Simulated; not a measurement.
# AcSe: finding the volume of zero pressure

One table from this session's results is given with a row withheld; the runs are named, their logs left out.

Computed with an electronic-structure code (DFT PBE, scalar-relativistic, plane waves, PAW, unless a step's input says otherwise).

**The starting structure**

The structure is cubic, space group F-43m (No. 216). Conventional cell: a = 7.307 Å, b = 7.307 Å, c = 7.307 Å, α = 90.00°, β = 90.00°, γ = 90.00°. Around Ac (site symmetry -43m) lie 4 Se at 3.16 Å. Se (site symmetry -43m) is surrounded by 4 Ac at 3.16 Å.

As a file:

```cif
data_structure
_symmetry_space_group_name_H-M 'P 1'
_symmetry_Int_Tables_number 1
_cell_length_a 5.1667
_cell_length_b 5.1667
_cell_length_c 5.1667
_cell_angle_alpha 60.000
_cell_angle_beta 60.000
_cell_angle_gamma 60.000
_cell_volume 97.53
loop_
_atom_site_label
_atom_site_type_symbol
_atom_site_fract_x
_atom_site_fract_y
_atom_site_fract_z
_atom_site_occupancy
Ac1 Ac 0.00000 0.00000 0.00000 1
Se1 Se 0.25000 0.25000 0.25000 1
```

Set-up of the first run:

Input file input.yaml:

```yaml
crystal:
  lattice:
    - [0.0, 3.6533854871, 3.6533854871]
    - [3.6533854871, 0.0, 3.6533854871]
    - [3.6533854871, 3.6533854871, 0.0]
  atoms:
    - { symbol: Ac, position: [0.0, 0.0, 0.0] }
    - { symbol: Se, position: [0.25, 0.25, 0.25] }
basis:
  ecutwfc: 600
  ecutrho_ratio: 5
kpoints:
  mp_grid: { grid: [4, 4, 4] }
hamiltonian:
  xc: pbe
scf:
  occupations: { method: gaussian, width: 0.1 }
output:
  forces: true
  stress: true
  eigenvalues: true
```

Run with:

```console
> dft run input.yaml --threads 2 --pin off --max-ram 4096MiB --backend cpu --events-out ev --progress --plain --runs-dir out
```

Among the steps run: Coarse mesh, 48.76 Å³/atom; Coarse mesh, 47.71 Å³/atom; Coarse mesh, 45.32 Å³/atom; Coarse mesh, 43.38 Å³/atom; Fine mesh, 43.38 Å³/atom.

One table of the session follows, with a row left open; its other results are not shown here.

It belongs to the step «Pressure against volume». 

| mesh | volume (Å³/atom) | pressure (GPa) |
| --- | --- | --- |
| 4×4×4 | 48.763 | -3.25 |
| 4×4×4 | 47.706 | ? |
| 4×4×4 | 45.320 | -1.41 |
| 4×4×4 | 43.380 | 0.00 |
| 10×10×10 | 43.380 | 0.00 |

**Question.** Estimate the row for 4×4×4, 47.706.

The run gave: pressure (GPa): -2.75. In the column «pressure (GPa)» it lies between 4×4×4, 48.763 (-3.25) and 4×4×4, 45.320 (-1.41).

Limits of these values: Spin polarisation is off in the runs that give these values; a magnetic solution could lie lower.

Run times: 5 timed runs behind this (PBE single point; inputs of 2 atoms) took 2.4 to 7.8 s of wall time each (median 2.8 s), on 2 threads of Arm Neoverse V1. The hosts were shared, and the program was a development build.
